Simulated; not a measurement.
# Li2InOsC6N6: a trial structure relaxed, part 2 of 3

Aim: relax a trial structure of Li2InOsC6N6 and see where it ends.

DFT PBE, scalar-relativistic, plane waves, PAW. The steps go on from the part before.

### 3 A loose first relaxation

The input, input.yaml:

```yaml
crystal:
  lattice:
    - [0.0, 5.1635, 5.1635]
    - [5.1635, 0.0, 5.1635]
    - [5.1635, 5.1635, 0.0]
  atoms:
    - { symbol: Li, position: [0.25, 0.25, 0.25] }
    - { symbol: Li, position: [0.75, 0.75, 0.75] }
    - { symbol: In, position: [0.5, 0.5, 0.5] }
    - { symbol: Os, position: [0.0, 0.0, 0.0], spin: 1.0 }
    - { symbol: C, position: [0.8164036, 0.1835964, 0.1835964] }
    - { symbol: C, position: [0.1835964, 0.8164036, 0.1835964] }
    - { symbol: C, position: [0.1835964, 0.1835964, 0.8164036] }
    - { symbol: C, position: [0.1835964, 0.8164036, 0.8164036] }
    - { symbol: C, position: [0.8164036, 0.1835964, 0.8164036] }
    - { symbol: C, position: [0.8164036, 0.8164036, 0.1835964] }
    - { symbol: "N", position: [0.70310836, 0.29689164, 0.29689164] }
    - { symbol: "N", position: [0.29689164, 0.70310836, 0.29689164] }
    - { symbol: "N", position: [0.29689164, 0.29689164, 0.70310836] }
    - { symbol: "N", position: [0.29689164, 0.70310836, 0.70310836] }
    - { symbol: "N", position: [0.70310836, 0.29689164, 0.70310836] }
    - { symbol: "N", position: [0.70310836, 0.70310836, 0.29689164] }
basis:
  ecutwfc: 420
kpoints:
  mp_grid: { grid: [4, 4, 4] }
hamiltonian:
  xc: pbe
scf:
  occupations: { method: gaussian, width: 0.1 }
  lower_state_search: "off"
output:
  forces: true
  stress: true
  eigenvalues: true
  populations: true
magnetization:
  spin_polarized: true
relax:
  adjacent_minimum: "off"
  f_tol: 0.04
  max_steps: 70
  cell: { stress_tol: 0.4 }
```

Command:

```bash
dft run input.yaml --threads 1 --pin off --max-ram 2560MiB --backend cpu --events-out ev --progress --plain --runs-dir out
```

Output:

```text
Warning: RAYON_NUM_THREADS=1 ignored (pool sized by the plan → 1); use --threads N
Engine: dft, x86_64-unknown-linux-gnu
Pseudopotentials: kind: paw
Pseudopotential: Li, paw, valence charge 3, recommended cutoff 420 eV (normal), Li.paw
Pseudopotential: In, paw, valence charge 13, recommended cutoff 420 eV (normal), In.paw
Pseudopotential: Os, paw, valence charge 16, recommended cutoff 420 eV (normal), Os.paw
Pseudopotential: C, paw, valence charge 4, recommended cutoff 420 eV (normal), C.paw
Pseudopotential: N, paw, valence charge 5, recommended cutoff 420 eV (normal), N.paw
Functional definition: PBE
  parameter kappa = 0.804
  parameter beta = 0.06672455060314922
  exchange = pbe_x(kappa = kappa, mu = beta*pi^2/3)
  correlation = pbe_c(beta = beta)
Crystal: 16 atoms, lattice volume = 275.336 Å³
Basis set: ecut = 420 eV, 5329 PW (Γ), exchange–correlation on 100×100×100 points (8 copies of the dense FFT grid, shifted against one another)
Bands: 61, of which v1, the nominal top of the filled ones, is band 45 counted from 1 (44 counted from 0)
Symmetry: 48 space group operations
Space group: Fm-3m (ITA 225), of the structure as read, at distance tolerance 6.5e-5 Å
Magnetic group: BNS 225.116 (UNI 1618), of the structure as read, at distance tolerance 6.5e-5 Å
k-points: 8 of 64
Non-local potential: Li, projectors of the file, l = 0: 3, l = 1: 2, l = 2: 1
Non-local potential: In, projectors of the file, l = 0: 2, l = 1: 2, l = 2: 2, l = 3: 2
Non-local potential: Os, projectors of the file, l = 0: 3, l = 1: 2, l = 2: 2, l = 3: 1
Non-local potential: C, projectors of the file, l = 0: 2, l = 1: 2, l = 2: 1
Non-local potential: N, projectors of the file, l = 0: 2, l = 1: 2, l = 2: 1
PAW form: soft (Blöchl's): semilocal exchange-correlation on the pseudo side does not see the compensation charge
PAW one-centre angular grid: Li, 110 points (default); XC on 64 Gauss nodes
PAW one-centre angular grid: In, 590 points (default); XC on 64 Gauss nodes
PAW one-centre angular grid: Os, 590 points (default); XC on 64 Gauss nodes
PAW one-centre angular grid: C, 110 points (default); XC on 64 Gauss nodes
PAW one-centre angular grid: N, 110 points (default); XC on 64 Gauss nodes
Starting moments: Σ|m| = 1 μB on 1 of 16 sites
Initial wavefunctions: pseudopotential atomic-orbital guess
Functional: x = pbe(κ = 0.804, μ = 0.2195149727645171), c = pbe(β = 0.06672455060314922)
SCF iter   1: F=—  HF=-21204.663443 eV  |F-HF|=—  |Δ(HF+E_count)|=         —  Δρ=5.04e-2 (↑5.00e-2 ↓5.04e-2)  dr2=2.53e1  dr2_m=3.70e-1  M=0.139 μB ∫|m|=0.162 μB  β_m=0.30  ethr=3.10e-3  ⟨swp⟩=6.8  Hψ=4459  notcnv=0
preconditioner: auto → Kerker (q_TF=auto, 2.260 Å⁻¹)  [metal: Δε(μ)=0.016 eV  Ē_g=11.704 eV  σ=0.100 eV  W_gap=0.09  n_scr=58 (ndim 8)  ℏωp=18.0 eV  f_vac=0.039  D(μ)=9.89/eV (n_scr^D=64)]
spin=Collinear: Kerker preconditioning applied to the charge; magnetization (m = ρ↑ − ρ↓) channel mixes plain (no charge-response kernel on spin).
SCF iter   2: F=—  HF=-21200.282931 eV  |F-HF|=—  |Δ(HF+E_count)|=    4.38e0  Δρ=3.51e-2 (↑3.38e-2 ↓3.51e-2)  dr2=1.36e1  dr2_m=1.97e-1  M=0.098 μB ∫|m|=0.122 μB  β_m=0.30  ethr=3.10e-3  ⟨swp⟩=2.1  Hψ=1883  notcnv=0  defer=129
SCF iter   3: F=—  HF=-21196.295962 eV  |F-HF|=—  |Δ(HF+E_count)|=    3.99e0  Δρ=1.24e-2 (↑9.99e-3 ↓1.24e-2)  dr2=1.11e0  dr2_m=1.04e-1  M=0.007 μB ∫|m|=0.123 μB  β_m=0.30  ethr=3.10e-3  ⟨swp⟩=3.8  Hψ=1877  notcnv=0  defer=134
SCF iter   4: F=—  HF=-21196.172410 eV  |F-HF|=—  |Δ(HF+E_count)|=   1.24e-1  Δρ=6.68e-3 (↑6.68e-3 ↓6.60e-3)  dr2=3.97e-1  dr2_m=5.51e-2  M=0.006 μB ∫|m|=0.097 μB  β_m=0.30  ethr=1.25e-3  ⟨swp⟩=2.1  Hψ=1271  notcnv=0  defer=137
SCF iter   5: F=—  HF=-21196.120350 eV  |F-HF|=—  |Δ(HF+E_count)|=   5.21e-2  Δρ=4.98e-3 (↑4.98e-3 ↓3.95e-3)  dr2=1.66e-1  dr2_m=2.94e-2  M=0.005 μB ∫|m|=0.077 μB  β_m=0.30  ethr=4.46e-4  ⟨swp⟩=2.1  Hψ=1353  notcnv=0  defer=139
SCF iter   6: F=—  HF=-21196.116694 eV  |F-HF|=—  |Δ(HF+E_count)|=   3.66e-3  Δρ=2.76e-3 (↑2.76e-3 ↓2.75e-3)  dr2=6.17e-2  dr2_m=1.56e-2  M=0.005 μB ∫|m|=0.060 μB  β_m=0.30  ethr=1.87e-4  ⟨swp⟩=2.0  Hψ=1321  notcnv=0  defer=139
SCF iter   7: F=—  HF=-21196.113908 eV  |F-HF|=—  |Δ(HF+E_count)|=   2.79e-3  Δρ=2.33e-3 (↑1.82e-3 ↓2.33e-3)  dr2=2.66e-2  dr2_m=8.46e-3  M=0.005 μB ∫|m|=0.046 μB  β_m=0.30  ethr=6.93e-5  ⟨swp⟩=1.5  Hψ=836  notcnv=0  defer=139
Mixer restart at iter 7: flushing history
spin-set hold released at iteration 7 (site moments contracting): the magnetisation degrees of freedom join the quasi-Newton model from the next iteration; the mixer history was flushed
SCF iter   8: F=—  HF=-21196.115043 eV  |F-HF|=—  |Δ(HF+E_count)|=   1.14e-3  Δρ=1.69e-3 (↑1.41e-3 ↓1.69e-3)  dr2=2.02e-2  dr2_m=4.53e-3  M=0.005 μB ∫|m|=0.038 μB  β_m=0.65  ethr=2.99e-5  ⟨swp⟩=1.0  Hψ=828  notcnv=0  defer=139
preconditioner: auto → Resta (q_TF=auto, 2.260 Å⁻¹)  ε∞=3.4  [insulator: Δε(μ)=0.214 eV  Ē_g=12.740 eV  σ=0.100 eV  W_gap=0.79  n_scr=58 (ndim 8)  ℏωp=19.6 eV  f_vac=0.189  D(μ)=3.58/eV (n_scr^D=14)  ε∞_Penn≈3.4]
spin=Collinear: Resta preconditioning applied to the charge; magnetization (m = ρ↑ − ρ↓) channel mixes plain (no charge-response kernel on spin).
SCF iter   9: F=—  HF=-21196.116141 eV  |F-HF|=—  |Δ(HF+E_count)|=   1.10e-3  Δρ=3.89e-4 (↑3.89e-4 ↓3.46e-4)  dr2=4.07e-3  dr2_m=3.23e-5  M=0.008 μB ∫|m|=0.009 μB  β_m=0.82  ethr=2.27e-5  ⟨swp⟩=2.1  Hψ=1239  notcnv=0  defer=139
SCF iter  10: F=—  HF=-21196.116618 eV  |F-HF|=—  |Δ(HF+E_count)|=   4.77e-4  Δρ=5.22e-4 (↑4.13e-4 ↓5.22e-4)  dr2=5.04e-3  dr2_m=1.39e-5  M=0.011 μB ∫|m|=0.013 μB  β_m=0.68  ethr=4.57e-6  ⟨swp⟩=2.0  Hψ=1291  notcnv=0  defer=139
SCF iter  11: F=—  HF=-21196.115885 eV  |F-HF|=—  |Δ(HF+E_count)|=   7.33e-4  Δρ=1.35e-4 (↑9.98e-5 ↓1.35e-4)  dr2=1.92e-4  dr2_m=5.54e-6  M=0.014 μB ∫|m|=0.016 μB  β_m=0.58  ethr=4.57e-6  ⟨swp⟩=2.0  Hψ=1295  notcnv=0  defer=139
SCF iter  12: F=—  HF=-21196.115870 eV  |F-HF|=—  |Δ(HF+E_count)|=   1.44e-5  Δρ=5.57e-5 (↑4.35e-5 ↓5.57e-5)  dr2=2.14e-5  dr2_m=2.25e-6  M=0.016 μB ∫|m|=0.018 μB  β_m=0.74  ethr=2.15e-7  ⟨swp⟩=2.0  Hψ=1421  notcnv=0  defer=139
SCF iter  13: F=—  HF=-21196.115630 eV  |F-HF|=—  |Δ(HF+E_count)|=   2.40e-4  Δρ=2.59e-5 (↑1.81e-5 ↓2.59e-5)  dr2=3.10e-6  dr2_m=8.24e-7  M=0.021 μB ∫|m|=0.022 μB  β_m=0.86  ethr=2.41e-8  ⟨swp⟩=2.0  Hψ=1438  notcnv=0  defer=146
SCF iter  14: F=—  HF=-21196.115651 eV  |F-HF|=—  |Δ(HF+E_count)|=   2.12e-5  Δρ=2.32e-5 (↑2.24e-5 ↓2.32e-5)  dr2=2.37e-7  dr2_m=1.28e-6  M=0.030 μB ∫|m|=0.030 μB  β_m=0.93  ethr=3.48e-9  ⟨swp⟩=2.7  Hψ=1543  notcnv=0  defer=146
SCF iter  15: F=—  HF=-21196.115688 eV  |F-HF|=—  |Δ(HF+E_count)|=   3.66e-5  Δρ=3.10e-5 (↑3.09e-5 ↓3.10e-5)  dr2=1.22e-8  dr2_m=2.42e-6  M=0.042 μB ∫|m|=0.042 μB  β_m=0.93  ethr=1.12e-10  ⟨swp⟩=13.2  Hψ=5639  notcnv=0
SCF iter  16: F=—  HF=-21196.115642 eV  |F-HF|=—  |Δ(HF+E_count)|=   4.57e-5  Δρ=2.01e-5 (↑1.99e-5 ↓2.01e-5)  dr2=4.38e-8  dr2_m=1.00e-6  M=0.027 μB ∫|m|=0.027 μB  β_m=0.97  ethr=1.38e-11  ⟨swp⟩=8.0  Hψ=4021  notcnv=0
iter 17 did not close the SCF: its close was put off for a magnetic moment that had not settled (scf_convergence_deferred on its scf_iter line)
SCF iter  17: F=-21196.115613 eV  HF=-21196.115612 eV  |F-HF|=4.23e-7  |Δ(HF+E_count)|=   3.00e-5  Δρ=3.90e-6 (↑3.84e-6 ↓3.90e-6)  dr2=1.06e-8  dr2_m=3.58e-8  M=0.005 μB ∫|m|=0.005 μB  β_m=0.98  ethr=1.38e-11  ⟨swp⟩=8.9  Hψ=4407  notcnv=0
SCF iter  18: F=-21196.115611 eV  HF=-21196.115611 eV  |F-HF|=6.73e-10  |Δ(HF+E_count)|=   1.11e-6  Δρ=3.44e-7 (↑3.37e-7 ↓3.44e-7)  dr2=2.21e-9  dr2_m=5.07e-11  M=0.000 μB ∫|m|=0.000 μB  ethr=1.20e-11  ⟨swp⟩=2.9  Hψ=3397  notcnv=0
WARN: the starting moments were not kept: the SCF closed with an absolute magnetisation of 1.8e-4 μB, where they sum to 1 μB in size (1 site). That is at most 0.1 of that sum. Measured as dr2_m measures the in/out step, that magnetisation stands 6.5e-10 eV from none, at or under the dr2_threshold of 1.0e-7 eV: it is no larger than a step whose dr2_m would equal this threshold. The system may hold no moment; this SCF shows only that its start led to no more than that. To try another start: raise the starting moments (crystal.atoms[].spin, magnetization.per_species, magnetization.initial_magnetization, or on a non-collinear deck that types none of these the spinor_matrix: blocks that start its atoms; where the total moment is fixed, keep their sum and leave initial_magnetization as it is; typed ones take the place of any that the run laid by itself, positive ones on a crystal's lanthanoids without a Hubbard term where scf.initial_density.shell_occupations: [] is typed) or, if the notice of its spin-set hold's release reads "site moments contracting" or "site moments show no strong build", lengthen the hold (scf.mixing.spin_hold: { on: { confirm: 4 } }). Each may lead to a state that holds a moment. A second SCF, from the converged charge density, with the starting moments and any scf.initial_density.shell_occupations laid on it anew, would have followed, and was not run: the deck does not ask for one (magnetization.retry_lost_moments is false, the default). To let it run, set magnetization.retry_lost_moments: true and run the deck again, where that key's refused combinations let it; where memory then withholds it, that run's warning says so.
SCF 1 converged in 18 iterations: F = -21196.115611 eV  dr2 = 2.21e-9
relax step   1: F+E_penalty+E_count = -21196.11561114 eV  Δ(F+E_penalty+E_count) = +0.000e0 eV  max|allowed force component| = 2.769e0 eV/Å  Δτ_max = 0.0000 Å  P = +13.583 GPa  Ω = 275.336 Å³  (18 SCF iters, dr2 threshold 1.00e-7 eV, accepted)
[... 27 lines left out ...]
relax step   2: F+E_penalty+E_count = -21197.75186413 eV  Δ(F+E_penalty+E_count) = -1.636e0 eV  max|allowed force component| = 1.311e-1 eV/Å  Δτ_max = 0.0261 Å  P = +0.614 GPa  Ω = 311.796 Å³  energy of the carried Pulay correction = -7.014e-2 eV  (13 SCF iters, dr2 threshold 1.60e-6 eV, accepted)
[... 13 lines left out ...]
relax step   3: F+E_penalty+E_count = -21197.75656105 eV  Δ(F+E_penalty+E_count) = -4.697e-3 eV  max|allowed force component| = 3.354e-2 eV/Å  Δτ_max = 0.0049 Å  P = +0.122 GPa  Ω = 313.142 Å³  energy of the carried Pulay correction = -7.256e-2 eV  (6 SCF iters, dr2 threshold 1.07e-6 eV, accepted)
[... 19 lines left out ...]
relax step   4: F+E_penalty+E_count = -21197.89009668 eV  Δ(F+E_penalty+E_count) = -1.335e-1 eV  max|allowed force component| = 4.344e-2 eV/Å  Δτ_max = 0.0000 Å  P = +0.683 GPa  Ω = 313.142 Å³  stress off target by 6.83e-1 GPa  SCF on the basis re-selected at this cell (its energy is not comparable with the rows above)  (11 SCF iters)
[... 25 lines left out ...]
relax step   5: F+E_penalty+E_count = -21197.89150715 eV  Δ(F+E_penalty+E_count) = -1.410e-3 eV  max|allowed force component| = 6.300e-3 eV/Å  Δτ_max = 0.0012 Å  P = +0.100 GPa  Ω = 315.554 Å³  energy of the carried Pulay correction = -4.582e-3 eV  (12 SCF iters, dr2 threshold 1.17e-6 eV, accepted)
[... 21 lines left out ...]
relax step   6: F+E_penalty+E_count = -21197.89638343 eV  Δ(F+E_penalty+E_count) = -4.876e-3 eV  max|allowed force component| = 6.480e-3 eV/Å  Δτ_max = 0.0000 Å  P = +0.106 GPa  Ω = 315.554 Å³  stress off target by 1.06e-1 GPa  SCF on the basis re-selected at this cell (its energy is not comparable with the rows above)  (10 SCF iters)
basis re-selected at this cell: Δ(F+E_penalty+E_count) = -4.876e-3 eV, ΔP = +0.006 GPa vs the last step (what re-selecting the basis moved, of the pressure what is left beyond the Pulay correction that the steps carried, after the strain that the cell walked since its last selection, with what the two solves' SCF thresholds leave and, on support functions, any second-order correction that the steps lacked; it is no measure of the basis error at this ecutwfc). This SCF's stress stands 1.06e-1 GPa from its target on what of the cell is left free (relax.cell.stress_tol is 4.00e-1 GPa) and its largest allowed force component is 6.48e-3 eV/Å (relax.f_tol is 4.00e-2 eV/Å): within both
SCF converged after 10 iterations
Magnetization: 0.0001 μB (44.5000 up, 44.5000 down)
Absolute magnetization: 0.0001 μB (∫|ρ↑−ρ↓|, with the PAW one-centre terms)
Spin contamination: 0.0000 ħ² per cell (⟨S²⟩ above its minimum at these occupations)
Per-site moments (μB) at R_I (Å): [(1.5815034511972595e-5, 1.589073835193505), (1.581503451214824e-5, 1.589073835193504), (1.9708294398707274e-7, 0.9120281761619317), (5.087181992590837e-8, 0.8322602748267639), (7.569149211974996e-8, 0.484687001655639), (7.569149214728332e-8, 0.484687001655639), (7.569149211419736e-8, 0.4846870016556392), (7.569149211843769e-8, 0.48468700165563955), (7.569149213436375e-8, 0.48468700165563955), (7.569149211672888e-8, 0.4846870016556392), (3.300802869687715e-7, 0.484687001655639), (3.3008028696994196e-7, 0.484687001655639), (3.300802869758805e-7, 0.4846870016556392), (3.3008028695503455e-7, 0.48468700165563955), (3.30080286983696e-7, 0.48468700165563955), (3.3008028695085365e-7, 0.4846870016556392)]
Free energy (F): -21197.896383 eV
Harris-Foulkes:  -21197.896383 eV  (|F-HF|=1.02e-10)
Internal energy: -21197.876138 eV  (E = F + TS)
E sigma→0 (E₀):  -21197.886260 eV
Entropy (-TS):   -0.020246 eV (-1.265 meV/atom)
Fermi energy:    4.675572 eV
--- Per-component energies (eV) ---
  E_band       = -1055.969687
  E_kinetic    = 2131.908231
  E_local      = -9094.171229  (includes V_loc(G=0)·N_el)
  E_nonlocal   = 755.319762
  E_hartree    = 3525.226086
  E_xc         = -1129.062433
  E_vxc        = -1194.492297  (∫ρ·V_xc dr)
  E_paw        = -14576.097029  (= ΣΔE_a)
  E_vpaw       = -704.986900  (= ΣTr[D̂ρ^β])
  E_aug_tail   = 0.000623  (compensation charges beyond the density's cutoff)
  E_ewald      = -2811.000149
  E_smearing   = -0.020246  (= −TS)
  E_closure    = -0.000000  (closes the sum)
  Σ components = -21197.896383   (vs F -21197.896383, Δ=0.00e0)
--- Forces (eV/Å), atoms counted from 1 ---
  atom   1  Li     0.00000000     0.00000000     0.00000000
  atom   2  Li    -0.00000000    -0.00000000    -0.00000000
  atom   3  In     0.00000000    -0.00000000     0.00000000
  atom   4  Os     0.00000000    -0.00000000     0.00000000
  atom   5  C     -0.00333399    -0.00000000    -0.00000000
  atom   6  C     -0.00000000    -0.00333399    -0.00000000
  atom   7  C     -0.00000000    -0.00000000    -0.00333399
  atom   8  C      0.00333399     0.00000000     0.00000000
  atom   9  C      0.00000000     0.00333399     0.00000000
  atom  10  C      0.00000000     0.00000000     0.00333399
  atom  11  N     -0.00647995    -0.00000000    -0.00000000
  atom  12  N     -0.00000000    -0.00647995     0.00000000
  atom  13  N     -0.00000000    -0.00000000    -0.00647995
  atom  14  N      0.00647995    -0.00000000    -0.00000000
  atom  15  N      0.00000000     0.00647995     0.00000000
  atom  16  N      0.00000000     0.00000000     0.00647995
  max |Σ_I F_I| component: 1.21e-17 eV/Å
--- Stress (GPa, compression-positive) ---
        0.105672      -0.000000      -0.000000
       -0.000000       0.105672      -0.000000
       -0.000000      -0.000000       0.105672
  P = ⅓ Tr σ = 0.1057 GPa (1.057 kbar)
--- Band table (eV; the first three rows and the last of 16) ---
  k-point 0 ↑: bands = ["-83.4091", "-45.6912", "-45.6912", "-42.9150", "-42.9150", "-42.9150", "-15.8477", "-15.6537", "-15.6537", "-15.6319", "-15.6319", "-15.6319", "-12.3037", "-12.3037", "-12.0514", "-12.0514", "-12.0514", "-7.8016", "-5.6701", "-5.4151", "-5.4151", "-5.2934", "-5.2934", "-5.2934", "-3.0243", "-3.0243", "-3.0243", "-2.3699", "-2.3699", "-2.3699", "-2.2759", "-2.2759", "-1.6952", "-1.6952", "-1.6952", "-1.5875", "-1.5875", "-1.5875", "-1.2219", "-1.2219", "-1.2219", "0.7562", "0.7562", "0.7562", "3.9195", "5.0838", "5.6718", "5.6718", "5.6718", "6.3720", "6.5996", "6.5996", "6.5996", "6.6943", "6.6943", "6.6943", "7.3432", "7.3432", "7.3432", "7.7218", "7.7218"]
[... 3 lines left out ...]
--- Relaxed structure (4 steps of the walk, 4 accepted, 2 SCFs on fresh bases) ---
  F+E_penalty+E_count = -21197.89638343 eV   max|allowed force component| = 6.480e-3 eV/Å   (the final SCF, on the basis selected at the relaxed cell)
  cell:  # Å, volume = 315.5542 Å³
    - [-6.106484920673309e-34, 5.403576854895359, 5.403576854895359]
    - [5.403576854895359, 1.3534581962378914e-34, 5.403576854895359]
    - [5.403576854895359, 5.403576854895359, 5.342179115738971e-34]
  atoms:
    - { symbol: Li, position: [0.25, 0.25, 0.25] }
    - { symbol: Li, position: [0.7500000000000002, 0.7500000000000002, 0.7500000000000002] }
    - { symbol: In, position: [0.5, 0.5, 0.5] }
    - { symbol: Os, position: [2.125989541283182e-19, 6.0367604258659e-20, -9.711310250305931e-20] }
    - { symbol: C, position: [0.813308784123348, 0.18669121587665227, 0.18669121587665227] }
    - { symbol: C, position: [0.18669121587665227, 0.813308784123348, 0.18669121587665227] }
    - { symbol: C, position: [0.18669121587665227, 0.18669121587665227, 0.813308784123348] }
    - { symbol: C, position: [0.18669121587665227, 0.813308784123348, 0.8133087841233481] }
    - { symbol: C, position: [0.813308784123348, 0.18669121587665227, 0.8133087841233481] }
    - { symbol: C, position: [0.813308784123348, 0.813308784123348, 0.18669121587665227] }
    - { symbol: N, position: [0.7045846164613323, 0.29541538353866775, 0.2954153835386677] }
    - { symbol: N, position: [0.29541538353866775, 0.7045846164613323, 0.2954153835386677] }
    - { symbol: N, position: [0.29541538353866775, 0.29541538353866775, 0.7045846164613323] }
    - { symbol: N, position: [0.2954153835386676, 0.7045846164613324, 0.7045846164613323] }
    - { symbol: N, position: [0.7045846164613324, 0.2954153835386676, 0.7045846164613323] }
    - { symbol: N, position: [0.7045846164613324, 0.7045846164613324, 0.2954153835386676] }
--- Löwdin populations: 16 sites ---
  site symbol       q [e]    m [muB]
     0     Li      2.5078     0.0000
     1     Li      2.5078     0.0000
     2     In     12.0399     0.0000
     3     Os     15.2091    -0.0000
     4      C      4.0654     0.0000
     5      C      4.0654     0.0000
     6      C      4.0654     0.0000
     7      C      4.0654     0.0000
     8      C      4.0654     0.0000
     9      C      4.0654     0.0000
    10      N      5.2892     0.0000
    11      N      5.2892     0.0000
    12      N      5.2892     0.0000
    13      N      5.2892     0.0000
    14      N      5.2892     0.0000
    15      N      5.2892     0.0000
  spilling = 0.006834 (of n_electrons = 89.000000)
```

Wall time 3.2 min (1 thread of Intel Xeon Platinum 8375C at 2.90GHz (Ice Lake), shared host); peak memory 0.83 GiB.

Relaxation path:

```
step  E - E(step 1) (eV/cell)  largest force component (eV/Å)  pressure (GPa)  volume (Å³)
   1                   0.0000                          2.7686           13.58       275.34
   2                  -1.6363                          0.1311            0.61       311.80
   3                  -1.6409                          0.0335            0.12       313.14
   4                  -1.7745                          0.0434            0.68       313.14
   5                  -1.7759                          0.0063            0.10       315.55
   6                  -1.7808                          0.0065            0.11       315.55
```

Step 1 is the start. Steps 4, 6 each repeat the geometry before them on a plane-wave basis chosen anew, so the energy can jump there without any move.

|  | before | after | change |
| --- | --- | --- | --- |
| a (Å) | 7.302 | 7.642 | +4.6 % |
| b (Å) | 7.302 | 7.642 | +4.6 % |
| c (Å) | 7.302 | 7.642 | +4.6 % |
| volume (Å³/atom) | 17.21 | 19.72 | +14.6 % |
| shortest distance (Å) | 1.170 | 1.175 | +0.4 % |
| space group (0.01 Å) | Fm-3m | Fm-3m | same |

Forces and stress were held to the start's 48 operations: a distortion of lower symmetry was not tested.

Per atom:

```tsv
atom	Löwdin electrons
Li1	2.51
Li2	2.51
In3	12.04
Os4	15.21
C5	4.07
C6	4.07
C7	4.07
C8	4.07
C9	4.07
C10	4.07
N11	5.29
N12	5.29
N13	5.29
N14	5.29
N15	5.29
N16	5.29
```

The Löwdin counts miss 0.61 of the 89 electrons, which the atomic orbitals do not span, so they are no charges.

(Part 2 of 3 ends here.)
